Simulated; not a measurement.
# HfPtPbAu2: a trial structure relaxed, part 2 of 3

Where does this trial cell of HfPtPbAu2 go when cell and atoms are let free?

DFT PBE, scalar-relativistic, plane waves, PAW. Earlier steps stand in the parts before.

### Step 3. Rough relaxation on the coarse mesh

Contents of input.yaml:

```yaml
crystal:
  lattice:
    - [3.1030448, 0.0, 0.0]
    - [-1.5515224, 2.68731563, 0.0]
    - [0.0, 0.0, 12.26234784]
  atoms:
    - { symbol: Hf, position: [0.0, 0.0, 0.0] }
    - { symbol: Pt, position: [0.33333333, 0.66666667, 0.63222198] }
    - { symbol: Pb, position: [0.33333333, 0.66666667, 0.23920862] }
    - { symbol: Au, position: [0.66666667, 0.33333333, 0.45886635] }
    - { symbol: Au, position: [0.66666667, 0.33333333, 0.80557761] }
basis:
  ecutwfc: 420
kpoints:
  mp_grid: { grid: [6, 6, 2] }
hamiltonian:
  xc: pbe
scf:
  occupations: { method: gaussian, width: 0.1 }
  lower_state_search: "off"
output:
  forces: true
  stress: true
  eigenvalues: true
relax:
  adjacent_minimum: "off"
  f_tol: 0.04
  max_steps: 70
  cell: { stress_tol: 0.4 }
```

On the command line:

```console
$ dft run input.yaml --threads 1 --pin off --max-ram 2560MiB --backend cpu --events-out ev --progress --plain --runs-dir out
```

The program printed:

```text
Warning: RAYON_NUM_THREADS=1 ignored (pool sized by the plan → 1); use --threads N
Engine: dft, aarch64-unknown-linux-gnu
Pseudopotentials: kind: paw
Pseudopotential: Hf, paw, valence charge 26, recommended cutoff 420 eV (normal), Hf.paw
Pseudopotential: Pt, paw, valence charge 18, recommended cutoff 420 eV (normal), Pt.paw
Pseudopotential: Pb, paw, valence charge 14, recommended cutoff 420 eV (normal), Pb.paw
Pseudopotential: Au, paw, valence charge 19, recommended cutoff 420 eV (normal), Au.paw
Functional definition: PBE
  parameter kappa = 0.804
  parameter beta = 0.06672455060314922
  exchange = pbe_x(kappa = kappa, mu = beta*pi^2/3)
  correlation = pbe_c(beta = beta)
Crystal: 5 atoms, lattice volume = 102.254 Å³
Basis set: ecut = 420 eV, 1985 PW (Γ), exchange–correlation on 48×48×180 points (8 copies of the dense FFT grid, shifted against one another)
Bands: 58, of which v1, the nominal top of the filled ones, is band 48 counted from 1 (47 counted from 0)
Symmetry: 6 space group operations
Space group: P3m1 (ITA 156), of the structure as read, at distance tolerance 4.7e-5 Å
k-points: 14 of 72 (time reversal used)
Non-local potential: Hf, projectors of the file, l = 0: 3, l = 1: 2, l = 2: 2, l = 3: 3
Non-local potential: Pt, projectors of the file, l = 0: 3, l = 1: 2, l = 2: 2, l = 3: 1
Non-local potential: Pb, projectors of the file, l = 0: 2, l = 1: 2, l = 2: 2, l = 3: 2
Non-local potential: Au, projectors of the file, l = 0: 3, l = 1: 2, l = 2: 2, l = 3: 1
PAW form: soft (Blöchl's): semilocal exchange-correlation on the pseudo side does not see the compensation charge
PAW one-centre angular grid: Hf, 590 points (default); XC on 64 Gauss nodes
PAW one-centre angular grid: Pt, 590 points (default); XC on 64 Gauss nodes
PAW one-centre angular grid: Pb, 590 points (default); XC on 64 Gauss nodes
PAW one-centre angular grid: Au, 590 points (default); XC on 64 Gauss nodes
Initial density: superposition of atomic densities (neutral atoms: chi_scale 0, normalization atom), corrected by the library's trained network
Initial wavefunctions: pseudopotential atomic-orbital guess
Functional: x = pbe(κ = 0.804, μ = 0.2195149727645171), c = pbe(β = 0.06672455060314922)
SCF iter   1: F=—  HF=-66448.835079 eV  |F-HF|=—  |Δ(HF+E_count)|=         —  Δρ=1.24e-2  dr2=2.03e0  ethr=1.77e-3  ⟨swp⟩=6.5  Hψ=2735  notcnv=0  defer=10
preconditioner: auto → Kerker (q_TF=auto, 2.700 Å⁻¹)  [metal: Δε(μ)=0.066 eV  Ē_g=11.381 eV  σ=0.100 eV  W_gap=0.36  n_scr=40 (ndim 8)  ℏωp=29.4 eV  f_vac=0.000  D(μ)=4.41/eV (n_scr^D=40)]
SCF iter   2: F=—  HF=-66448.806508 eV  |F-HF|=—  |Δ(HF+E_count)|=   2.86e-2  Δρ=5.09e-3  dr2=5.09e-1  ethr=1.77e-3  ⟨swp⟩=1.0  Hψ=938  notcnv=0  defer=12
SCF iter   3: F=—  HF=-66448.794161 eV  |F-HF|=—  |Δ(HF+E_count)|=   1.23e-2  Δρ=1.84e-3  dr2=6.81e-2  ethr=5.30e-4  ⟨swp⟩=1.0  Hψ=772  notcnv=0  defer=14
SCF iter   4: F=—  HF=-66448.791579 eV  |F-HF|=—  |Δ(HF+E_count)|=   2.58e-3  Δρ=1.11e-3  dr2=7.84e-3  ethr=7.09e-5  ⟨swp⟩=2.0  Hψ=838  notcnv=0  defer=14
SCF iter   5: F=—  HF=-66448.790526 eV  |F-HF|=—  |Δ(HF+E_count)|=   1.05e-3  Δρ=6.09e-4  dr2=2.60e-3  ethr=8.17e-6  ⟨swp⟩=2.0  Hψ=888  notcnv=0  defer=14
SCF iter   6: F=—  HF=-66448.790120 eV  |F-HF|=—  |Δ(HF+E_count)|=   4.06e-4  Δρ=2.08e-4  dr2=3.26e-4  ethr=2.71e-6  ⟨swp⟩=2.1  Hψ=1016  notcnv=0  defer=14
SCF iter   7: F=—  HF=-66448.790094 eV  |F-HF|=—  |Δ(HF+E_count)|=   2.57e-5  Δρ=7.49e-5  dr2=5.97e-5  ethr=3.39e-7  ⟨swp⟩=1.9  Hψ=814  notcnv=0  defer=14
SCF iter   8: F=—  HF=-66448.790110 eV  |F-HF|=—  |Δ(HF+E_count)|=   1.61e-5  Δρ=2.75e-5  dr2=1.01e-5  ethr=6.22e-8  ⟨swp⟩=2.0  Hψ=954  notcnv=0  defer=20
SCF iter   9: F=—  HF=-66448.790110 eV  |F-HF|=—  |Δ(HF+E_count)|=   5.49e-7  Δρ=1.13e-5  dr2=2.14e-6  ethr=1.05e-8  ⟨swp⟩=1.1  Hψ=777  notcnv=0  defer=20
SCF iter  10: F=—  HF=-66448.790109 eV  |F-HF|=—  |Δ(HF+E_count)|=   2.04e-7  Δρ=5.39e-6  dr2=2.17e-7  ethr=2.23e-9  ⟨swp⟩=2.0  Hψ=912  notcnv=0  defer=20
SCF iter  11: F=-66448.790109 eV  HF=-66448.790109 eV  |F-HF|=1.82e-8  |Δ(HF+E_count)|=   7.54e-9  Δρ=2.02e-6  dr2=1.88e-8  ethr=1.04e-10  ⟨swp⟩=10.2  Hψ=3153  notcnv=0
SCF 1 converged in 11 iterations: F = -66448.790109 eV  dr2 = 1.88e-8
relax step   1: F+E_penalty+E_count = -66448.79010927 eV  Δ(F+E_penalty+E_count) = +0.000e0 eV  max|allowed force component| = 1.167e0 eV/Å  Δτ_max = 0.0000 Å  P = +1.573 GPa  Ω = 102.254 Å³  (11 SCF iters, dr2 threshold 1.00e-7 eV, accepted)
Crystal: 5 atoms, lattice volume = 103.924 Å³
Basis set: ecut = 420 eV, 2009 PW (Γ), exchange–correlation on 48×48×180 points (8 copies of the dense FFT grid, shifted against one another)
Initial density: handed on by an earlier stage of this run
Initial wavefunctions: those handed on with the density
SCF iter   1: F=—  HF=-66449.841103 eV  |F-HF|=—  |Δ(HF+E_count)|=         —  Δρ=3.88e-2  dr2=2.28e1  ethr=3.10e-3  ⟨swp⟩=6.2  Hψ=3113  notcnv=0  defer=7
preconditioner: auto → Resta (q_TF=auto, 2.692 Å⁻¹)  ε∞=6.2  [insulator: Δε(μ)=0.152 eV  Ē_g=13.333 eV  σ=0.100 eV  W_gap=0.60  n_scr=40 (ndim 8)  ℏωp=30.5 eV  f_vac=0.000  D(μ)=1.47/eV (n_scr^D=6)  ε∞_Penn≈6.2]
SCF iter   2: F=—  HF=-66448.936255 eV  |F-HF|=—  |Δ(HF+E_count)|=   9.05e-1  Δρ=9.94e-3  dr2=2.13e-1  ethr=3.10e-3  ⟨swp⟩=2.1  Hψ=1084  notcnv=0  defer=37
preconditioner: auto → Kerker (q_TF=auto, 2.692 Å⁻¹)  [metal: Δε(μ)=0.088 eV  Ē_g=11.301 eV  σ=0.100 eV  W_gap=0.43  n_scr=40 (ndim 8)  ℏωp=29.1 eV  f_vac=0.000  D(μ)=5.10/eV (n_scr^D=52)]
SCF iter   3: F=—  HF=-66448.918010 eV  |F-HF|=—  |Δ(HF+E_count)|=   1.82e-2  Δρ=5.83e-3  dr2=8.37e-2  ethr=2.22e-4  ⟨swp⟩=1.5  Hψ=831  notcnv=0  defer=39
SCF iter   4: F=—  HF=-66448.906119 eV  |F-HF|=—  |Δ(HF+E_count)|=   1.19e-2  Δρ=1.08e-3  dr2=6.28e-3  ethr=8.72e-5  ⟨swp⟩=2.0  Hψ=1076  notcnv=0  defer=39
SCF iter   5: F=—  HF=-66448.905707 eV  |F-HF|=—  |Δ(HF+E_count)|=   4.13e-4  Δρ=8.10e-4  dr2=2.54e-3  ethr=6.54e-6  ⟨swp⟩=2.0  Hψ=1321  notcnv=0  defer=39
SCF iter   6: F=—  HF=-66448.905162 eV  |F-HF|=—  |Δ(HF+E_count)|=   5.44e-4  Δρ=3.85e-4  dr2=8.67e-4  ethr=2.65e-6  ⟨swp⟩=2.0  Hψ=1035  notcnv=0  defer=39
SCF iter   7: F=—  HF=-66448.905132 eV  |F-HF|=—  |Δ(HF+E_count)|=   3.06e-5  Δρ=3.75e-4  dr2=7.26e-4  ethr=9.03e-7  ⟨swp⟩=1.2  Hψ=781  notcnv=0  defer=39
SCF iter   8: F=—  HF=-66448.905121 eV  |F-HF|=—  |Δ(HF+E_count)|=   1.13e-5  Δρ=1.56e-4  dr2=1.37e-4  ethr=7.57e-7  ⟨swp⟩=1.0  Hψ=786  notcnv=0  defer=39
SCF iter   9: F=—  HF=-66448.905101 eV  |F-HF|=—  |Δ(HF+E_count)|=   1.95e-5  Δρ=3.77e-5  dr2=6.56e-6  ethr=1.42e-7  ⟨swp⟩=1.1  Hψ=796  notcnv=0  defer=39
SCF iter  10: F=-66448.905101 eV  HF=-66448.905101 eV  |F-HF|=2.52e-7  |Δ(HF+E_count)|=   2.41e-7  Δρ=9.10e-6  dr2=2.87e-7  ethr=5.21e-10  ⟨swp⟩=11.1  Hψ=4132  notcnv=0
SCF 2 converged in 10 iterations: F = -66448.905101 eV  dr2 = 2.87e-7
relax step   2: F+E_penalty+E_count = -66448.90510061 eV  Δ(F+E_penalty+E_count) = -1.150e-1 eV  max|allowed force component| = 3.955e-1 eV/Å  Δτ_max = 0.1977 Å  P = -1.552 GPa  Ω = 103.924 Å³  energy of the carried Pulay correction = -4.553e-4 eV  (10 SCF iters, dr2 threshold 5.00e-7 eV, accepted)
Crystal: 5 atoms, lattice volume = 102.050 Å³
Basis set: ecut = 420 eV, 1971 PW (Γ), exchange–correlation on 48×48×180 points (8 copies of the dense FFT grid, shifted against one another)
SCF iter   1: F=—  HF=-66449.131673 eV  |F-HF|=—  |Δ(HF+E_count)|=         —  Δρ=1.96e-2  dr2=5.39e0  ethr=3.10e-3  ⟨swp⟩=6.4  Hψ=2632  notcnv=0  defer=2
preconditioner: auto → Kerker (q_TF=auto, 2.701 Å⁻¹)  [metal: Δε(μ)=0.065 eV  Ē_g=11.364 eV  σ=0.100 eV  W_gap=0.34  n_scr=40 (ndim 8)  ℏωp=29.4 eV  f_vac=0.000  D(μ)=3.19/eV (n_scr^D=26)]
SCF iter   2: F=—  HF=-66448.997463 eV  |F-HF|=—  |Δ(HF+E_count)|=   1.34e-1  Δρ=9.92e-3  dr2=1.98e0  ethr=3.10e-3  ⟨swp⟩=1.1  Hψ=942  notcnv=0  defer=3
SCF iter   3: F=—  HF=-66448.962977 eV  |F-HF|=—  |Δ(HF+E_count)|=   3.45e-2  Δρ=6.78e-3  dr2=7.80e-2  ethr=2.06e-3  ⟨swp⟩=2.0  Hψ=921  notcnv=0  defer=9
SCF iter   4: F=—  HF=-66448.938240 eV  |F-HF|=—  |Δ(HF+E_count)|=   2.47e-2  Δρ=3.92e-3  dr2=2.76e-2  ethr=8.12e-5  ⟨swp⟩=2.0  Hψ=1241  notcnv=0  defer=37
SCF iter   5: F=—  HF=-66448.935763 eV  |F-HF|=—  |Δ(HF+E_count)|=   2.48e-3  Δρ=3.53e-3  dr2=9.31e-2  ethr=2.88e-5  ⟨swp⟩=2.1  Hψ=1153  notcnv=0  defer=38  recentre
SCF iter   6: F=—  HF=-66448.934378 eV  |F-HF|=—  |Δ(HF+E_count)|=   1.38e-3  Δρ=1.77e-3  dr2=6.67e-3  ethr=2.88e-5  ⟨swp⟩=1.2  Hψ=833  notcnv=0  defer=43
SCF iter   7: F=—  HF=-66448.933166 eV  |F-HF|=—  |Δ(HF+E_count)|=   1.21e-3  Δρ=3.68e-4  dr2=5.06e-4  ethr=6.94e-6  ⟨swp⟩=2.0  Hψ=1129  notcnv=0  defer=43
SCF iter   8: F=—  HF=-66448.933080 eV  |F-HF|=—  |Δ(HF+E_count)|=   8.51e-5  Δρ=1.62e-4  dr2=9.78e-5  ethr=5.27e-7  ⟨swp⟩=2.0  Hψ=1309  notcnv=0  defer=43
SCF iter   9: F=—  HF=-66448.933066 eV  |F-HF|=—  |Δ(HF+E_count)|=   1.41e-5  Δρ=5.28e-5  dr2=1.61e-5  ethr=1.02e-7  ⟨swp⟩=2.0  Hψ=939  notcnv=0  defer=43
SCF iter  10: F=—  HF=-66448.933065 eV  |F-HF|=—  |Δ(HF+E_count)|=   1.89e-6  Δρ=9.23e-6  dr2=8.89e-7  ethr=1.68e-8  ⟨swp⟩=2.0  Hψ=1007  notcnv=0  defer=43
SCF iter  11: F=-66448.933064 eV  HF=-66448.933064 eV  |F-HF|=1.56e-7  |Δ(HF+E_count)|=   9.09e-8  Δρ=3.76e-6  dr2=1.51e-7  ethr=5.21e-10  ⟨swp⟩=11.6  Hψ=3962  notcnv=0
SCF 3 converged in 11 iterations: F = -66448.933064 eV  dr2 = 1.51e-7
relax step   3: F+E_penalty+E_count = -66448.93306426 eV  Δ(F+E_penalty+E_count) = -2.796e-2 eV  max|allowed force component| = 2.093e-1 eV/Å  Δτ_max = 0.0627 Å  P = +0.100 GPa  Ω = 102.050 Å³  energy of the carried Pulay correction = +5.609e-5 eV  (11 SCF iters, dr2 threshold 5.00e-7 eV, accepted)
[... 14 lines left out ...]
relax step   4: F+E_penalty+E_count = -66448.94166126 eV  Δ(F+E_penalty+E_count) = -8.597e-3 eV  max|allowed force component| = 6.655e-2 eV/Å  Δτ_max = 0.0291 Å  P = -0.137 GPa  Ω = 102.634 Å³  energy of the carried Pulay correction = -1.041e-4 eV  (9 SCF iters, dr2 threshold 5.00e-7 eV, accepted)
[... 12 lines left out ...]
relax step   5: F+E_penalty+E_count = -66448.94243257 eV  Δ(F+E_penalty+E_count) = -7.713e-4 eV  max|allowed force component| = 3.575e-2 eV/Å  Δτ_max = 0.0096 Å  P = +0.198 GPa  Ω = 102.531 Å³  energy of the carried Pulay correction = -7.603e-5 eV  (8 SCF iters, dr2 threshold 4.53e-7 eV, accepted)
Basis set: ecut = 420 eV, 1995 PW (Γ), exchange–correlation on 48×48×160 points (8 copies of the dense FFT grid, shifted against one another)
Initial wavefunctions: pseudopotential atomic-orbital guess (no wavefunctions were taken with the density)
iter 1 solved again at ethr=6.83e-8 eV; its pass at ethr=3.10e-3 eV (dr2=6.56e-5 eV) is discarded
SCF iter   1: F=—  HF=-66448.942411 eV  |F-HF|=—  |Δ(HF+E_count)|=         —  Δρ=1.45e-4  dr2=1.26e-6  ethr=6.83e-8  ⟨swp⟩=4.0  Hψ=4987  notcnv=0
preconditioner: auto → Kerker (q_TF=auto, 2.699 Å⁻¹)  [metal: Δε(μ)=0.018 eV  Ē_g=11.406 eV  σ=0.100 eV  W_gap=0.10  n_scr=40 (ndim 8)  ℏωp=29.3 eV  f_vac=0.000  D(μ)=4.44/eV (n_scr^D=52)]
SCF iter   2: F=—  HF=-66448.942451 eV  |F-HF|=—  |Δ(HF+E_count)|=   4.08e-5  Δρ=7.37e-5  dr2=3.33e-7  ethr=1.31e-9  ⟨swp⟩=2.0  Hψ=1240  notcnv=0
SCF iter   3: F=—  HF=-66448.942469 eV  |F-HF|=—  |Δ(HF+E_count)|=   1.77e-5  Δρ=1.02e-5  dr2=2.42e-8  ethr=3.46e-10  ⟨swp⟩=2.0  Hψ=1441  notcnv=0
SCF iter   4: F=—  HF=-66448.942469 eV  |F-HF|=—  |Δ(HF+E_count)|=   2.51e-7  Δρ=2.56e-6  dr2=5.37e-9  ethr=2.52e-11  ⟨swp⟩=2.9  Hψ=1477  notcnv=0
iter 5 did not close the SCF: its close was put off for the readings that it lacked (scf_convergence_deferred on its scf_iter line)
SCF iter   5: F=-66448.942469 eV  HF=-66448.942469 eV  |F-HF|=1.22e-9  |Δ(HF+E_count)|=   3.73e-9  Δρ=5.54e-7  dr2=1.52e-9  ethr=5.60e-12  ⟨swp⟩=2.1  Hψ=1417  notcnv=0
SCF iter   6: F=-66448.942469 eV  HF=-66448.942469 eV  |F-HF|=1.75e-10  |Δ(HF+E_count)|=  1.46e-10  Δρ=1.69e-7  dr2=2.45e-10  ethr=1.58e-12  ⟨swp⟩=4.1  Hψ=2992  notcnv=0
SCF 6 converged in 6 iterations: F = -66448.942469 eV  dr2 = 2.45e-10
relax step   6: F+E_penalty+E_count = -66448.94246941 eV  Δ(F+E_penalty+E_count) = -3.684e-5 eV  max|allowed force component| = 3.564e-2 eV/Å  Δτ_max = 0.0000 Å  P = +0.194 GPa  Ω = 102.531 Å³  stress off target by 2.17e-1 GPa  SCF on the basis re-selected at this cell (its energy is not comparable with the rows above)  (6 SCF iters)
basis re-selected at this cell: Δ(F+E_penalty+E_count) = -3.684e-5 eV, ΔP = -0.004 GPa vs the last step (what re-selecting the basis moved, of the pressure what is left beyond the Pulay correction that the steps carried, after the strain that the cell walked since its last selection, with what the two solves' SCF thresholds leave and, on support functions, any second-order correction that the steps lacked; it is no measure of the basis error at this ecutwfc). The dense FFT grid was sized anew with the basis: this SCF ran on 24×24×80 points, the steps before it on 24×24×90, so part of this shift can come from that change (see relax.cell in the input reference). This SCF's stress stands 2.17e-1 GPa from its target on what of the cell is left free (relax.cell.stress_tol is 4.00e-1 GPa) and its largest allowed force component is 3.56e-2 eV/Å (relax.f_tol is 4.00e-2 eV/Å): within both
SCF converged after 6 iterations
Free energy (F): -66448.942469 eV
Harris-Foulkes:  -66448.942469 eV  (|F-HF|=1.75e-10)
Internal energy: -66448.920260 eV  (E = F + TS)
E sigma→0 (E₀):  -66448.931365 eV
Entropy (-TS):   -0.022209 eV (-4.442 meV/atom)
Fermi energy:    17.498087 eV
--- Per-component energies (eV) ---
  E_band       = -706.164412
  E_kinetic    = 2560.464445
  E_local      = -13498.493435  (includes V_loc(G=0)·N_el)
  E_nonlocal   = -546.264636
  E_hartree    = 5977.352701
  E_xc         = -1237.300172
  E_vxc        = -1250.268564  (∫ρ·V_xc dr)
  E_paw        = -46202.092718  (= ΣΔE_a)
  E_vpaw       = 73.689790  (= ΣTr[D̂ρ^β])
  E_aug_tail   = 0.003168  (compensation charges beyond the density's cutoff)
  E_ewald      = -13502.589613
  E_smearing   = -0.022209  (= −TS)
  E_closure    = -0.000000  (closes the sum)
  Σ components = -66448.942469   (vs F -66448.942469, Δ=0.00e0)
--- Forces (eV/Å), atoms counted from 1 ---
  atom   1  Hf    -0.00000000    -0.00000000     0.03563155
  atom   2  Pt     0.00000000     0.00000000    -0.01741373
  atom   3  Pb    -0.00000000     0.00000000    -0.00083779
  atom   4  Au    -0.00000000     0.00000000    -0.00675161
  atom   5  Au    -0.00000000     0.00000000    -0.01065331
  max |Σ_I F_I| component: 2.49e-5 eV/Å
--- Stress (GPa, compression-positive) ---
        0.182587      -0.000000      -0.000000
       -0.000000       0.182587      -0.000000
       -0.000000      -0.000000       0.216842
  P = ⅓ Tr σ = 0.1940 GPa (1.940 kbar)
--- Band table (eV; the first three rows and the last of 14) ---
  k-point 0: bands = ["-87.8902", "-87.4370", "-79.8063", "-44.5050", "-39.4023", "-39.2476", "-39.2476", "-38.9621", "-38.8322", "-38.8322", "-34.0542", "-34.0049", "-34.0049", "-13.3020", "-12.8164", "-12.8164", "0.3576", "0.3915", "0.3915", "0.8248", "0.8248", "5.5190", "5.5294", "5.5415", "5.5415", "5.5547", "5.5547", "5.6146", "5.6850", "9.6949", "10.3778", "11.8278", "12.2226", "13.2607", "13.2607", "13.6596", "13.6596", "13.8180", "13.8180", "13.9750", "14.2264", "14.2264", "14.7934", "15.4970", "15.8853", "15.8853", "16.8571", "16.8571", "17.8264", "19.2587", "19.2587", "21.0327", "21.6878", "21.6878", "24.6826", "27.1614", "27.1614", "28.1380"]
  k-point 1: bands = ["-87.8902", "-87.4370", "-79.8063", "-44.5050", "-39.4023", "-39.2476", "-39.2476", "-38.9621", "-38.8322", "-38.8322", "-34.0542", "-34.0049", "-34.0049", "-13.3020", "-12.8164", "-12.8164", "0.3576", "0.3915", "0.3915", "0.8248", "0.8248", "5.5191", "5.5294", "5.5415", "5.5415", "5.5548", "5.5548", "5.6146", "5.6883", "9.4403", "11.0120", "11.8149", "11.9398", "13.2608", "13.2608", "13.2801", "13.6610", "13.6610", "13.8171", "13.8171", "14.2247", "14.2247", "15.1828", "15.8875", "15.8875", "16.0228", "16.8564", "16.8564", "17.7740", "19.2578", "19.2578", "20.3317", "21.6875", "21.6875", "26.0249", "27.1684", "27.1684", "27.4814"]
  k-point 2: bands = ["-87.8898", "-87.4365", "-79.8056", "-44.4948", "-39.4009", "-39.2608", "-39.2510", "-38.9605", "-38.8456", "-38.8357", "-34.0522", "-34.0241", "-34.0099", "-13.2791", "-12.9746", "-12.8530", "0.3215", "0.4990", "0.5282", "0.7321", "0.8052", "5.5255", "5.5402", "5.5419", "5.5462", "5.5477", "5.5525", "5.5991", "6.2612", "10.3261", "11.0336", "12.2117", "12.6490", "13.0943", "13.2787", "13.4512", "13.4962", "13.7006", "13.8058", "14.0294", "14.2182", "14.6533", "14.8117", "15.3572", "16.1518", "16.2872", "16.8129", "16.8652", "18.3003", "18.8245", "19.9957", "20.3635", "21.3863", "22.2918", "23.5587", "24.6708", "25.6415", "27.7358"]
  k-point 13: bands = ["-87.8883", "-87.4350", "-79.8032", "-44.4590", "-39.3960", "-39.2853", "-39.2851", "-38.9551", "-38.8705", "-38.8699", "-34.0590", "-34.0588", "-34.0452", "-13.2453", "-13.2435", "-13.1981", "0.5763", "0.5781", "0.6056", "0.6083", "0.8051", "5.5306", "5.5329", "5.5448", "5.5491", "5.5510", "5.5524", "5.5935", "10.7951", "12.4162", "12.4720", "12.7041", "12.9578", "13.0364", "13.0578", "13.1952", "13.4860", "13.6267", "13.8356", "15.0694", "15.3902", "15.4901", "15.8160", "16.0513", "16.6014", "16.7757", "16.9871", "17.3505", "18.1348", "18.2799", "19.6663", "19.8234", "19.9994", "22.2572", "22.3040", "22.6115", "22.7368", "23.1371"]
--- Relaxed structure (5 steps of the walk, 5 accepted, 1 SCFs on fresh bases) ---
  F+E_penalty+E_count = -66448.94246941 eV   max|allowed force component| = 3.564e-2 eV/Å   (the final SCF, on the basis selected at the relaxed cell)
  cell:  # Å, volume = 102.5310 Å³
    - [3.165735464183345, 6.816066327110547e-34, -8.411387705042416e-18]
    - [-1.5828677320916724, 2.7416073336440987, 4.205693852521207e-18]
    - [-3.32394046574147e-17, -1.3467574838025103e-33, 11.813411203154445]
  atoms:
    - { symbol: Hf, position: [1.5153083282751917e-18, 5.542280959385628e-34, 0.0023210921243143473] }
    - { symbol: Pt, position: [0.33333333333333337, 0.6666666666666667, 0.630839048485105] }
    - { symbol: Pb, position: [0.33333333333333337, 0.6666666666666667, 0.2366811606835072] }
    - { symbol: Au, position: [0.6666666666666666, 0.33333333333333337, 0.44875819197127753] }
    - { symbol: Au, position: [0.6666666666666666, 0.33333333333333337, 0.8172750667357961] }
```

It took 1.8 min on 1 thread of Arm Neoverse N1, shared host; peak memory 0.43 GiB.

The steps of the relaxation:

| step | energy from step 1 (eV/cell) | largest force component (eV/Å) | pressure (GPa) | volume (Å³) |
| --- | --- | --- | --- | --- |
| 1 | 0.0000 | 1.1668 | 1.57 | 102.25 |
| 2 | -0.1150 | 0.3955 | -1.55 | 103.92 |
| 3 | -0.1430 | 0.2093 | 0.10 | 102.05 |
| 4 | -0.1516 | 0.0665 | -0.14 | 102.63 |
| 5 | -0.1523 | 0.0357 | 0.20 | 102.53 |
| 6 | -0.1524 | 0.0356 | 0.19 | 102.53 |

Step 1 is the start. Step 6 repeats the geometry before it on a plane-wave basis chosen anew for that cell, so its energy need not be comparable with the rows above.

|  | before | after | change |
| --- | --- | --- | --- |
| a (Å) | 3.103 | 3.166 | +2.0 % |
| b (Å) | 3.103 | 3.166 | +2.0 % |
| c (Å) | 12.262 | 11.813 | -3.7 % |
| volume (Å³/atom) | 20.45 | 20.51 | +0.3 % |
| shortest distance (Å) | 2.780 | 2.823 | +1.5 % |
| space group (0.01 Å) | P3m1 | P3m1 | same |

Forces and stress were held to the start's 6 operations: a distortion of lower symmetry was not tested.

(Part 2 of 3 ends here.)
